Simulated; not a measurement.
# HfO2: the cost of one run

Program: an electronic-structure code. Level of theory: DFT LDA, scalar-relativistic, plane waves, PAW. These are calculated values, not measurements.

### 1 The starting structure

The structure is cubic, space group Fm-3m (No. 225). Conventional cell: a = 5.002 Å, b = 5.002 Å, c = 5.002 Å, α = 90.00°, β = 90.00°, γ = 90.00°. Around Hf (site symmetry m-3m) lie 8 O at 2.17 Å. O (site symmetry -43m) has 4 Hf at 2.17 Å as nearest neighbours.

Coordinates:

```xyz
3
Lattice="0.0000 2.5008 2.5008 2.5008 0.0000 2.5008 2.5008 2.5008 0.0000" Properties=species:S:1:pos:R:3 pbc="T T T"
Hf    0.0000    0.0000    0.0000
O     1.2504    1.2504    1.2504
O     3.7512    3.7512    3.7512
```

It is the result of an earlier relaxation at this level (volume 10.43 Å³/atom; gap on the mesh: 3.66 eV).

### 2 The grid

The energy is mapped over a normal mode and a strain (zone-centre modes of the cell shown) (x along [1 0 0], y along [0 1 0], z along [0 0 1] of the conventional cell).

The axes are (1) amplitude of mode 4 (250 cm⁻¹), largest displacement in the unstrained cell: 7 values from −0.118 Å; (2) strain +e along z and -e/2 along x and y: 7 values from −7.00 %.

Nothing else is relaxed (the pattern is fixed in fractional coordinates). Energies count from the relaxed high-symmetry cell. Points are written as (first, second).

The modes come from a phonon run on the reference cell, made beforehand.

The patterns, per unit of each coordinate (Å):

| atom | x1 | y1 | z1 |
| --- | --- | --- | --- |
| Hf1 | -0.179 | 0.000 | 0.000 |
| O2 | 1.000 | 0.000 | 0.000 |
| O3 | 1.000 | 0.000 | 0.000 |

### 3 Point (−0.118 Å, 7.00 %)

input.yaml

```yaml
crystal:
  lattice:
    - [0.0, 2.4132721704, 2.675856189]
    - [2.4132721704, 0.0, 2.675856189]
    - [2.4132721704, 2.4132721704, 0.0]
  atoms:
    - { symbol: Hf, position: [-0.0042294786, 0.0042294786, 0.0042294786] }
    - { symbol: O, position: [0.2735924487, 0.2264075513, 0.2264075513] }
    - { symbol: O, position: [0.7735924487, 0.7264075513, 0.7264075513] }
basis:
  ecutwfc: 520.0
kpoints:
  mp_grid: { grid: [8, 8, 8] }
hamiltonian:
  xc: lda
  pseudopotentials: { kind: paw, paw: { folder: soft_1 } }
scf:
  occupations: { method: gaussian, width: 0.05 }
output:
  forces: true
  stress: true
  eigenvalues: true
  write_density: true
  write_potential: true
  elf: true
  volumetric_format: npy
```

On the command line:

```console
> dft run input.yaml --threads 1 --pin off --max-ram 2048MiB --backend cpu --events-out ev --progress --plain --runs-dir out
```

Q: Estimate wall time and peak memory on 1 thread of Arm Neoverse N1, shared host.

About 26 s, with a peak of 0.37 GiB.
